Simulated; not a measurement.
# Be2Zn3Te5: from a guess to a relaxed structure, part 3 of 4

Where does this trial cell of Be2Zn3Te5 go when cell and atoms are let free?

DFT PBE, scalar-relativistic, plane waves, PAW. The steps go on from the part before.

## Step 4: Full relaxation

The end of the coarse run is made exact in the group found at a tolerance of 0.06 Å and reduced to its primitive cell.

The input, input.yaml:

```yaml
crystal:
  lattice:
    - [-1.9819182624, 1.9819182624, 14.1743038592]
    - [1.9819182624, -1.9819182624, 14.1743038592]
    - [1.9819182624, 1.9819182624, -14.1743038592]
  atoms:
    - { symbol: Be, position: [0.9001932396, 0.9001932396, 0.0] }
    - { symbol: Be, position: [0.0998067604, 0.0998067604, 0.0] }
    - { symbol: Zn, position: [0.5, 0.5, 0.0] }
    - { symbol: Zn, position: [0.7000657514, 0.7000657514, 0.0] }
    - { symbol: Zn, position: [0.2999342486, 0.2999342486, 0.0] }
    - { symbol: Te, position: [0.0, 0.0, 0.0] }
    - { symbol: Te, position: [0.5974771949, 0.5974771949, 0.0] }
    - { symbol: Te, position: [0.1928808415, 0.1928808415, 0.0] }
    - { symbol: Te, position: [0.8071191585, 0.8071191585, 0.0] }
    - { symbol: Te, position: [0.4025228051, 0.4025228051, 0.0] }
basis:
  ecutwfc: 420
kpoints:
  mp_grid: { grid: [14, 14, 14] }
hamiltonian:
  xc: pbe
scf:
  occupations: { method: gaussian, width: 0.1 }
output:
  forces: true
  stress: true
  eigenvalues: true
relax:
  adjacent_minimum: "off"
  f_tol: 0.01
  max_steps: 80
  cell: { stress_tol: 0.05 }
```

Launch:

```console
$ dft run input.yaml --threads 4 --pin off --max-ram 8192MiB --backend cpu --events-out ev --progress --plain --runs-dir out
```

What it wrote:

```text
Warning: RAYON_NUM_THREADS=4 ignored (pool sized by the plan → 4); use --threads N
basis.fft_grid_basis auto: the FFT boxes are laid along the combinations [[1, 0, 1], [0, 1, 1], [0, 0, 1]] of the cell's own vectors, 3.964, 3.964 and 14.449 Å long. The dense box has 27×27×100 points. Along the cell's own vectors, as sized, it would have 100×100×100, 13.72 times as many. Of the 16 symmetry operations that the crystal satisfies within crystal.symmetry.tolerance (time reversal apart; of a slab, those that keep its plane) the dense box along the cell's own vectors carries 16, and the one as laid loses 12 of those. basis.fft_grid_basis: typed keeps the cell's own vectors: state it where this run's energies or levels are differenced outside the engine with another run's, or held beside a run that keeps those vectors.
Engine: dft, aarch64-unknown-linux-gnu
Pseudopotentials: kind: paw
Pseudopotential: Be, paw, valence charge 2, recommended cutoff 420 eV (normal), Be.paw
Pseudopotential: Zn, paw, valence charge 12, recommended cutoff 420 eV (normal), Zn.paw
Pseudopotential: Te, paw, valence charge 16, recommended cutoff 420 eV (normal), Te.paw
Functional definition: PBE
  parameter kappa = 0.804
  parameter beta = 0.06672455060314922
  exchange = pbe_x(kappa = kappa, mu = beta*pi^2/3)
  correlation = pbe_c(beta = beta)
Crystal: 10 atoms, lattice volume = 222.707 Å³
Basis set: ecut = 420 eV, 4403 PW (Γ), FFT grids on a1+a3, a2+a3, a3, exchange–correlation on 54×54×200 points (8 copies of the dense FFT grid, shifted against one another)
Bands: 72, of which v1, the nominal top of the filled ones, is band 60 counted from 1 (59 counted from 0)
Symmetry: 16 space group operations
Space group: I4/mmm (ITA 139), of the structure as read, at distance tolerance 6.1e-5 Å
k-points: 244 of 2744
Non-local potential: Be, projectors of the file, l = 0: 2, l = 1: 2, l = 2: 1
Non-local potential: Zn, projectors of the file, l = 0: 2, l = 1: 2, l = 2: 3, l = 3: 1
Non-local potential: Te, projectors of the file, l = 0: 2, l = 1: 2, l = 2: 2, l = 3: 2
PAW form: soft (Blöchl's): semilocal exchange-correlation on the pseudo side does not see the compensation charge
PAW one-centre angular grid: Be, 110 points (default); XC on 64 Gauss nodes
PAW one-centre angular grid: Zn, 590 points (default); XC on 64 Gauss nodes
PAW one-centre angular grid: Te, 590 points (default); XC on 64 Gauss nodes
Initial density: superposition of atomic densities (neutral atoms: chi_scale 0, normalization atom), corrected by the library's trained network
Initial wavefunctions: pseudopotential atomic-orbital guess
Functional: x = pbe(κ = 0.804, μ = 0.2195149727645171), c = pbe(β = 0.06672455060314922)
SCF iter   1: F=—  HF=-45042.515636 eV  |F-HF|=—  |Δ(HF+E_count)|=         —  Δρ=2.79e-3  dr2=7.67e-2  ethr=1.77e-3  ⟨swp⟩=9.8  Hψ=81647  notcnv=0  defer=172
preconditioner: auto → Kerker (q_TF=auto, 2.461 Å⁻¹)  [metal: Δε(μ)=0.001 eV  Ē_g=9.294 eV  σ=0.100 eV  W_gap=0.00  n_scr=62 (ndim 8)  ℏωp=20.8 eV  f_vac=0.001  D(μ)=4.50/eV (n_scr^D=24)]
SCF iter   2: F=—  HF=-45042.510661 eV  |F-HF|=—  |Δ(HF+E_count)|=   4.98e-3  Δρ=1.66e-3  dr2=2.97e-2  ethr=6.39e-5  ⟨swp⟩=1.6  Hψ=21099  notcnv=0  defer=232
SCF iter   3: F=—  HF=-45042.508402 eV  |F-HF|=—  |Δ(HF+E_count)|=   2.26e-3  Δρ=1.13e-3  dr2=4.85e-3  ethr=2.47e-5  ⟨swp⟩=2.0  Hψ=22556  notcnv=0  defer=232
SCF iter   4: F=—  HF=-45042.507193 eV  |F-HF|=—  |Δ(HF+E_count)|=   1.21e-3  Δρ=3.93e-4  dr2=8.81e-4  ethr=4.04e-6  ⟨swp⟩=2.0  Hψ=22164  notcnv=0  defer=232
SCF iter   5: F=—  HF=-45042.507130 eV  |F-HF|=—  |Δ(HF+E_count)|=   6.24e-5  Δρ=1.95e-4  dr2=5.52e-4  ethr=7.34e-7  ⟨swp⟩=2.0  Hψ=21565  notcnv=0  defer=253
SCF iter   6: F=—  HF=-45042.507105 eV  |F-HF|=—  |Δ(HF+E_count)|=   2.55e-5  Δρ=8.67e-5  dr2=8.91e-5  ethr=4.60e-7  ⟨swp⟩=2.0  Hψ=19358  notcnv=0  defer=253
SCF iter   7: F=—  HF=-45042.507102 eV  |F-HF|=—  |Δ(HF+E_count)|=   2.80e-6  Δρ=3.97e-5  dr2=1.47e-5  ethr=7.43e-8  ⟨swp⟩=2.7  Hψ=24440  notcnv=0  defer=254
SCF iter   8: F=—  HF=-45042.507102 eV  |F-HF|=—  |Δ(HF+E_count)|=   2.23e-7  Δρ=4.10e-5  dr2=9.24e-6  ethr=1.23e-8  ⟨swp⟩=2.0  Hψ=20738  notcnv=0  defer=254
SCF iter   9: F=—  HF=-45042.507101 eV  |F-HF|=—  |Δ(HF+E_count)|=   1.44e-6  Δρ=1.02e-5  dr2=1.52e-6  ethr=7.70e-9  ⟨swp⟩=2.0  Hψ=20277  notcnv=0  defer=254
SCF iter  10: F=-45042.507101 eV  HF=-45042.507101 eV  |F-HF|=3.91e-8  |Δ(HF+E_count)|=   1.44e-7  Δρ=3.75e-6  dr2=6.60e-8  ethr=8.33e-11  ⟨swp⟩=10.4  Hψ=85656  notcnv=0
SCF 1 converged in 10 iterations: F = -45042.507101 eV  dr2 = 6.60e-8
relax step   1: F+E_penalty+E_count = -45042.50710080 eV  Δ(F+E_penalty+E_count) = +0.000e0 eV  max|allowed force component| = 5.767e-2 eV/Å  Δτ_max = 0.0000 Å  P = +0.062 GPa  Ω = 222.707 Å³  (10 SCF iters, dr2 threshold 1.00e-7 eV, accepted)
Crystal: 10 atoms, lattice volume = 222.902 Å³
Basis set: ecut = 420 eV, 4387 PW (Γ), FFT grids on a1+a3, a2+a3, a3, exchange–correlation on 54×54×200 points (8 copies of the dense FFT grid, shifted against one another)
Initial density: handed on by an earlier stage of this run
Initial wavefunctions: those handed on with the density
iter 1 solved again at ethr=2.27e-6 eV; its pass at ethr=3.10e-3 eV (dr2=2.72e-3 eV) is discarded
SCF iter   1: F=—  HF=-45042.512390 eV  |F-HF|=—  |Δ(HF+E_count)|=         —  Δρ=7.49e-4  dr2=2.46e-3  ethr=2.27e-6  ⟨swp⟩=2.1  Hψ=87273  notcnv=0
preconditioner: auto → Kerker (q_TF=auto, 2.461 Å⁻¹)  [metal: Δε(μ)=0.003 eV  Ē_g=9.300 eV  σ=0.100 eV  W_gap=0.01  n_scr=62 (ndim 8)  ℏωp=20.8 eV  f_vac=0.000  D(μ)=4.65/eV (n_scr^D=32)]
SCF iter   2: F=—  HF=-45042.512205 eV  |F-HF|=—  |Δ(HF+E_count)|=   1.85e-4  Δρ=4.66e-4  dr2=1.03e-3  ethr=2.05e-6  ⟨swp⟩=1.0  Hψ=17568  notcnv=0
SCF iter   3: F=—  HF=-45042.512125 eV  |F-HF|=—  |Δ(HF+E_count)|=   8.02e-5  Δρ=1.86e-4  dr2=1.18e-4  ethr=8.61e-7  ⟨swp⟩=2.0  Hψ=24689  notcnv=0
SCF iter   4: F=—  HF=-45042.512071 eV  |F-HF|=—  |Δ(HF+E_count)|=   5.36e-5  Δρ=8.49e-5  dr2=1.86e-5  ethr=9.86e-8  ⟨swp⟩=2.0  Hψ=23920  notcnv=0
SCF iter   5: F=—  HF=-45042.512069 eV  |F-HF|=—  |Δ(HF+E_count)|=   2.46e-6  Δρ=3.85e-5  dr2=7.69e-6  ethr=1.55e-8  ⟨swp⟩=2.0  Hψ=25531  notcnv=0
SCF iter   6: F=—  HF=-45042.512068 eV  |F-HF|=—  |Δ(HF+E_count)|=   1.04e-6  Δρ=1.65e-5  dr2=2.37e-6  ethr=6.41e-9  ⟨swp⟩=2.0  Hψ=20965  notcnv=0
SCF iter   7: F=—  HF=-45042.512068 eV  |F-HF|=—  |Δ(HF+E_count)|=   6.14e-8  Δρ=1.08e-5  dr2=4.44e-7  ethr=1.97e-9  ⟨swp⟩=2.0  Hψ=21382  notcnv=0
SCF iter   8: F=-45042.512068 eV  HF=-45042.512068 eV  |F-HF|=8.85e-8  |Δ(HF+E_count)|=   9.24e-8  Δρ=4.27e-6  dr2=9.96e-8  ethr=2.24e-10  ⟨swp⟩=6.7  Hψ=63662  notcnv=0
SCF 2 converged in 8 iterations: F = -45042.512068 eV  dr2 = 9.96e-8
relax step   2: F+E_penalty+E_count = -45042.51206755 eV  Δ(F+E_penalty+E_count) = -4.967e-3 eV  max|allowed force component| = 2.573e-2 eV/Å  Δτ_max = 0.0232 Å  P = -0.077 GPa  Ω = 222.902 Å³  energy of the carried Pulay correction = -5.755e-5 eV  (8 SCF iters, dr2 threshold 2.69e-7 eV, accepted)
Crystal: 10 atoms, lattice volume = 222.159 Å³
Basis set: ecut = 420 eV, 4355 PW (Γ), FFT grids on a1+a3, a2+a3, a3, exchange–correlation on 54×54×200 points (8 copies of the dense FFT grid, shifted against one another)
iter 1 solved again at ethr=3.09e-7 eV; its pass at ethr=3.10e-3 eV (dr2=3.71e-4 eV) is discarded
SCF iter   1: F=—  HF=-45042.512618 eV  |F-HF|=—  |Δ(HF+E_count)|=         —  Δρ=3.68e-4  dr2=4.43e-4  ethr=3.09e-7  ⟨swp⟩=3.0  Hψ=86242  notcnv=0
preconditioner: auto → Kerker (q_TF=auto, 2.462 Å⁻¹)  [metal: Δε(μ)=0.005 eV  Ē_g=9.312 eV  σ=0.100 eV  W_gap=0.03  n_scr=62 (ndim 8)  ℏωp=20.8 eV  f_vac=0.000  D(μ)=4.68/eV (n_scr^D=32)]
SCF iter   2: F=—  HF=-45042.512585 eV  |F-HF|=—  |Δ(HF+E_count)|=   3.33e-5  Δρ=2.34e-4  dr2=2.02e-4  ethr=3.09e-7  ⟨swp⟩=1.0  Hψ=17568  notcnv=0
SCF iter   3: F=—  HF=-45042.512565 eV  |F-HF|=—  |Δ(HF+E_count)|=   1.98e-5  Δρ=3.33e-5  dr2=8.44e-6  ethr=1.68e-7  ⟨swp⟩=2.0  Hψ=21108  notcnv=0
SCF iter   4: F=—  HF=-45042.512542 eV  |F-HF|=—  |Δ(HF+E_count)|=   2.28e-5  Δρ=3.68e-5  dr2=2.21e-6  ethr=7.03e-9  ⟨swp⟩=2.0  Hψ=25041  notcnv=0
SCF iter   5: F=—  HF=-45042.512541 eV  |F-HF|=—  |Δ(HF+E_count)|=   1.07e-6  Δρ=1.11e-5  dr2=7.75e-7  ethr=1.84e-9  ⟨swp⟩=2.0  Hψ=24911  notcnv=0
SCF iter   6: F=—  HF=-45042.512541 eV  |F-HF|=—  |Δ(HF+E_count)|=   1.89e-8  Δρ=4.05e-6  dr2=1.40e-7  ethr=6.46e-10  ⟨swp⟩=2.0  Hψ=20984  notcnv=0
SCF iter   7: F=-45042.512541 eV  HF=-45042.512541 eV  |F-HF|=1.29e-8  |Δ(HF+E_count)|=   4.08e-9  Δρ=1.19e-6  dr2=1.62e-8  ethr=1.15e-10  ⟨swp⟩=5.5  Hψ=63132  notcnv=0
SCF 3 converged in 7 iterations: F = -45042.512541 eV  dr2 = 1.62e-8
relax step   3: F+E_penalty+E_count = -45042.51254088 eV  Δ(F+E_penalty+E_count) = -4.733e-4 eV  max|allowed force component| = 3.131e-2 eV/Å  Δτ_max = 0.0143 Å  P = +0.108 GPa  Ω = 222.159 Å³  energy of the carried Pulay correction = +1.620e-4 eV  (7 SCF iters, dr2 threshold 1.38e-7 eV, accepted)
[... 11 lines left out ...]
relax step   4: F+E_penalty+E_count = -45042.51288895 eV  Δ(F+E_penalty+E_count) = -3.481e-4 eV  max|allowed force component| = 6.395e-3 eV/Å  Δτ_max = 0.0059 Å  P = +0.004 GPa  Ω = 222.570 Å³  energy of the carried Pulay correction = +4.034e-5 eV  (7 SCF iters, dr2 threshold 6.13e-8 eV, accepted)
Basis set: ecut = 420 eV, 4355 PW (Γ), FFT grids on a1+a3, a2+a3, a3, exchange–correlation on 54×54×192 points (8 copies of the dense FFT grid, shifted against one another)
Initial wavefunctions: pseudopotential atomic-orbital guess (no wavefunctions were taken with the density)
iter 1 solved again at ethr=2.54e-6 eV; its pass at ethr=3.10e-3 eV (dr2=3.05e-3 eV) is discarded
SCF iter   1: F=—  HF=-45042.512697 eV  |F-HF|=—  |Δ(HF+E_count)|=         —  Δρ=8.34e-5  dr2=4.01e-7  ethr=2.54e-6  ⟨swp⟩=3.0  Hψ=114320  notcnv=0
eigensolver tolerance schedule: the retry pair's looser diagonalisation over-reported the residual by 7603.40 of it (diagonalisation noise at an unbounded share of the residual, at the tolerance the schedule requests for it); recorded, not acted on — ethr = c·dr2/N_el stays at c = 1.0e-1
preconditioner: auto → Kerker (q_TF=auto, 2.461 Å⁻¹)  [metal: Δε(μ)=0.005 eV  Ē_g=9.306 eV  σ=0.100 eV  W_gap=0.03  n_scr=62 (ndim 8)  ℏωp=20.8 eV  f_vac=0.000  D(μ)=4.70/eV (n_scr^D=32)]
SCF iter   2: F=—  HF=-45042.512815 eV  |F-HF|=—  |Δ(HF+E_count)|=   1.17e-4  Δρ=4.23e-5  dr2=9.92e-8  ethr=3.34e-10  ⟨swp⟩=3.2  Hψ=39758  notcnv=0
SCF iter   3: F=—  HF=-45042.512854 eV  |F-HF|=—  |Δ(HF+E_count)|=   3.98e-5  Δρ=4.66e-6  dr2=7.74e-9  ethr=8.27e-11  ⟨swp⟩=2.0  Hψ=21856  notcnv=0
SCF iter   4: F=—  HF=-45042.512855 eV  |F-HF|=—  |Δ(HF+E_count)|=   4.06e-7  Δρ=9.49e-7  dr2=2.07e-9  ethr=6.45e-12  ⟨swp⟩=2.0  Hψ=25087  notcnv=0
SCF iter   5: F=—  HF=-45042.512855 eV  |F-HF|=—  |Δ(HF+E_count)|=  3.57e-10  Δρ=2.93e-7  dr2=1.07e-9  ethr=1.73e-12  ⟨swp⟩=2.0  Hψ=21508  notcnv=0
SCF iter   6: F=—  HF=-45042.512855 eV  |F-HF|=—  |Δ(HF+E_count)|=  7.28e-12  Δρ=8.98e-8  dr2=2.57e-10  ethr=1.00e-12  ⟨swp⟩=1.0  Hψ=17568  notcnv=0
SCF iter   7: F=-45042.512855 eV  HF=-45042.512855 eV  |F-HF|=7.28e-11  |Δ(HF+E_count)|=    0.00e0  Δρ=1.17e-7  dr2=5.49e-11  ethr=1.00e-12  ⟨swp⟩=5.8  Hψ=64475  notcnv=0
SCF 5 converged in 7 iterations: F = -45042.512855 eV  dr2 = 5.49e-11
relax step   5: F+E_penalty+E_count = -45042.51285474 eV  Δ(F+E_penalty+E_count) = +3.421e-5 eV  max|allowed force component| = 6.384e-3 eV/Å  Δτ_max = 0.0000 Å  P = +0.004 GPa  Ω = 222.570 Å³  stress off target by 8.06e-3 GPa  SCF on the basis re-selected at this cell (its energy is not comparable with the rows above)  (7 SCF iters)
basis re-selected at this cell: Δ(F+E_penalty+E_count) = +3.421e-5 eV, ΔP = -0.000 GPa vs the last step (what re-selecting the basis moved, of the pressure what is left beyond the Pulay correction that the steps carried, after the strain that the cell walked since its last selection, with what the two solves' SCF thresholds leave and, on support functions, any second-order correction that the steps lacked; it is no measure of the basis error at this ecutwfc). The dense FFT grid was sized anew with the basis: this SCF ran on 27×27×96 points, the steps before it on 27×27×100, so part of this shift can come from that change (see relax.cell in the input reference). This SCF's stress stands 8.06e-3 GPa from its target on what of the cell is left free (relax.cell.stress_tol is 5.00e-2 GPa) and its largest allowed force component is 6.38e-3 eV/Å (relax.f_tol is 1.00e-2 eV/Å): within both
SCF converged after 7 iterations
Free energy (F): -45042.512855 eV
Harris-Foulkes:  -45042.512855 eV  (|F-HF|=7.28e-11)
Internal energy: -45042.489380 eV  (E = F + TS)
E sigma→0 (E₀):  -45042.501117 eV
Entropy (-TS):   -0.023475 eV (-2.348 meV/atom)
Fermi energy:    9.453669 eV
--- Per-component energies (eV) ---
  E_band       = -1098.144942
  E_kinetic    = 1329.104430
  E_local      = -11440.803145  (includes V_loc(G=0)·N_el)
  E_nonlocal   = 299.419772
  E_hartree    = 6261.994426
  E_xc         = -1068.887741
  E_vxc        = -713.781684  (∫ρ·V_xc dr)
  E_paw        = -28915.609596  (= ΣΔE_a)
  E_vpaw       = -3096.071055  (= ΣTr[D̂ρ^β])
  E_aug_tail   = -0.002060  (compensation charges beyond the density's cutoff)
  E_ewald      = -11507.705466
  E_smearing   = -0.023475  (= −TS)
  E_closure    = 0.000000  (closes the sum)
  Σ components = -45042.512855   (vs F -45042.512855, Δ=0.00e0)
--- Forces (eV/Å), atoms counted from 1 ---
  atom   1  Be    -0.00000000     0.00000000    -0.00025599
  atom   2  Be     0.00000000    -0.00000000     0.00025599
  atom   3  Zn    -0.00000000     0.00000000    -0.00000000
  atom   4  Zn     0.00000000     0.00000000     0.00638390
  atom   5  Zn     0.00000000     0.00000000    -0.00638390
  atom   6  Te     0.00000000     0.00000000     0.00000000
  atom   7  Te     0.00000000     0.00000000     0.00209772
  atom   8  Te     0.00000000    -0.00000000    -0.00353921
  atom   9  Te     0.00000000    -0.00000000     0.00353921
  atom  10  Te     0.00000000     0.00000000    -0.00209772
  max |Σ_I F_I| component: 8.67e-19 eV/Å
--- Stress (GPa, compression-positive) ---
        0.001576       0.000000       0.000000
        0.000000       0.001576       0.000000
       -0.000000      -0.000000       0.008059
  P = ⅓ Tr σ = 0.0037 GPa (0.037 kbar)
--- Band table (eV; the first three rows and the last of 244) ---
  k-point 0: bands = ["-27.1691", "-27.1687", "-27.1670", "-27.1667", "-27.1622", "-27.1619", "-27.1567", "-27.1567", "-27.1555", "-27.1555", "-27.0708", "-27.0669", "-27.0437", "-27.0435", "-27.0435", "-27.0036", "-27.0034", "-26.9889", "-26.9889", "-26.9888", "-26.9888", "-26.9729", "-26.9729", "-26.9718", "-26.9718", "-3.1901", "-2.6684", "-2.6501", "-1.5161", "-1.2579", "2.3134", "2.3917", "2.4220", "2.4268", "2.4288", "2.4502", "2.4508", "2.4643", "2.4672", "2.4672", "2.5052", "2.5052", "2.5122", "2.5122", "2.5397", "4.7620", "4.9941", "6.9013", "7.0315", "7.0315", "7.0569", "7.1324", "7.1324", "8.0771", "8.1364", "8.1364", "8.3846", "8.3846", "8.5299", "9.2743", "9.2743", "9.3431", "10.9632", "11.7198", "11.9949", "13.1873", "13.3108", "14.1294", "14.5840", "14.6417", "15.4406", "15.8113"]
  k-point 1: bands = ["-27.1692", "-27.1688", "-27.1667", "-27.1664", "-27.1621", "-27.1618", "-27.1568", "-27.1567", "-27.1556", "-27.1556", "-27.0709", "-27.0665", "-27.0436", "-27.0436", "-27.0435", "-27.0035", "-27.0033", "-26.9890", "-26.9889", "-26.9889", "-26.9888", "-26.9726", "-26.9726", "-26.9719", "-26.9719", "-3.1154", "-2.6019", "-2.5819", "-1.4821", "-1.2330", "2.3146", "2.3943", "2.4076", "2.4247", "2.4280", "2.4281", "2.4303", "2.4382", "2.4645", "2.4820", "2.4902", "2.5030", "2.5121", "2.5139", "2.5501", "4.7231", "4.9515", "6.2948", "6.5959", "6.7352", "6.8140", "6.8261", "6.9295", "7.9511", "8.1922", "8.4873", "8.5929", "8.8200", "9.0122", "9.1139", "9.1946", "9.3984", "11.6940", "11.8933", "12.1675", "13.5656", "13.6808", "13.9102", "14.7555", "14.8859", "14.9173", "14.9398"]
  k-point 2: bands = ["-27.1694", "-27.1691", "-27.1657", "-27.1654", "-27.1617", "-27.1615", "-27.1569", "-27.1566", "-27.1559", "-27.1557", "-27.0712", "-27.0656", "-27.0437", "-27.0436", "-27.0431", "-27.0032", "-27.0030", "-26.9891", "-26.9891", "-26.9891", "-26.9890", "-26.9722", "-26.9722", "-26.9717", "-26.9717", "-2.8969", "-2.4095", "-2.3866", "-1.3924", "-1.1706", "2.3113", "2.3525", "2.3650", "2.3786", "2.4036", "2.4199", "2.4317", "2.4346", "2.4552", "2.4570", "2.4704", "2.4966", "2.5122", "2.5416", "2.5627", "4.6190", "4.8011", "5.5065", "5.9603", "6.3339", "6.4160", "6.4408", "6.6629", "7.4943", "7.7263", "7.7546", "8.5949", "8.7091", "9.3602", "9.5934", "10.3988", "10.5200", "12.3257", "12.6093", "12.6961", "13.3944", "13.5393", "13.7965", "14.5706", "14.6558", "14.6769", "14.8568"]
  k-point 243: bands = ["-27.1691", "-27.1687", "-27.1670", "-27.1667", "-27.1622", "-27.1619", "-27.1567", "-27.1567", "-27.1555", "-27.1555", "-27.0708", "-27.0669", "-27.0437", "-27.0435", "-27.0435", "-27.0036", "-27.0034", "-26.9889", "-26.9889", "-26.9888", "-26.9888", "-26.9729", "-26.9729", "-26.9718", "-26.9718", "-3.0597", "-3.0392", "-2.2664", "-1.7923", "-1.1250", "2.2743", "2.3917", "2.4030", "2.4221", "2.4268", "2.4288", "2.4502", "2.4508", "2.4680", "2.4680", "2.5011", "2.5011", "2.5156", "2.5156", "2.7198", "4.2801", "5.7559", "6.0815", "6.9101", "6.9101", "7.4738", "7.4738", "7.6562", "7.6562", "7.7796", "8.1846", "8.2221", "8.8548", "8.8548", "9.0590", "9.0590", "9.6498", "10.0122", "11.9765", "12.5608", "13.0832", "13.5984", "13.9504", "14.3667", "14.6169", "15.6205", "15.6801"]
--- Relaxed structure (4 steps of the walk, 4 accepted, 1 SCFs on fresh bases) ---
  F+E_penalty+E_count = -45042.51285474 eV   max|allowed force component| = 6.384e-3 eV/Å   (the final SCF, on the basis selected at the relaxed cell)
  cell:  # Å, volume = 222.5701 Å³
    - [-1.990202202468424, 1.990202202468424, 14.047931081429283]
    - [1.990202202468424, -1.990202202468424, 14.047931081429283]
    - [1.990202202468424, 1.990202202468424, -14.047931081429283]
  atoms:
    - { symbol: Be, position: [0.9009954874318292, 0.9009954874318292, -2.5880210506034953e-33] }
    - { symbol: Be, position: [0.09900451256817075, 0.09900451256817075, -2.3255684063182323e-33] }
    - { symbol: Zn, position: [0.5, 0.5, 1.5521028770885124e-33] }
    - { symbol: Zn, position: [0.7002938638033728, 0.7002938638033728, -6.668238009624058e-33] }
    - { symbol: Zn, position: [0.2997061361966271, 0.2997061361966271, -6.393440931317613e-33] }
    - { symbol: Te, position: [9.178881868954259e-21, 9.178881868948216e-21, -6.1191855944777465e-33] }
    - { symbol: Te, position: [0.5978757536213372, 0.5978757536213372, 5.4153087659805854e-33] }
    - { symbol: Te, position: [0.19351889739603206, 0.19351889739603206, 4.888542684376134e-33] }
    - { symbol: Te, position: [0.806481102603968, 0.806481102603968, 4.561364261328337e-33] }
    - { symbol: Te, position: [0.4021242463786629, 0.4021242463786629, 5.481405524921622e-33] }
```

It took 5.6 min on 4 threads of Arm Neoverse V1, shared host; peak memory 2.5 GiB.

Step by step:

| step | energy from step 1 (eV/cell) | largest force component (eV/Å) | pressure (GPa) | volume (Å³) |
| --- | --- | --- | --- | --- |
| 1 | 0.0000 | 0.0577 | 0.06 | 222.71 |
| 2 | -0.0050 | 0.0257 | -0.08 | 222.90 |
| 3 | -0.0054 | 0.0313 | 0.11 | 222.16 |
| 4 | -0.0058 | 0.0064 | 0.00 | 222.57 |
| 5 | -0.0058 | 0.0064 | 0.00 | 222.57 |

Step 1 is the start. Step 5 repeats the geometry before it on a plane-wave basis chosen anew for that cell, so its energy need not be comparable with the rows above.

Lengths and angles in the start's conventional setting:

|  | before | after | change |
| --- | --- | --- | --- |
| a (Å) | 3.964 | 3.980 | +0.4 % |
| b (Å) | 3.964 | 3.980 | +0.4 % |
| c (Å) | 28.349 | 28.096 | -0.9 % |
| volume (Å³/atom) | 22.27 | 22.26 | -0.1 % |
| shortest distance (Å) | 2.639 | 2.655 | +0.6 % |
| space group (0.01 Å) | I4/mmm | I4/mmm | same |

Forces and stress were held to the start's 16 operations: a distortion of lower symmetry was not tested.

(Continued in part 4 of 4.)
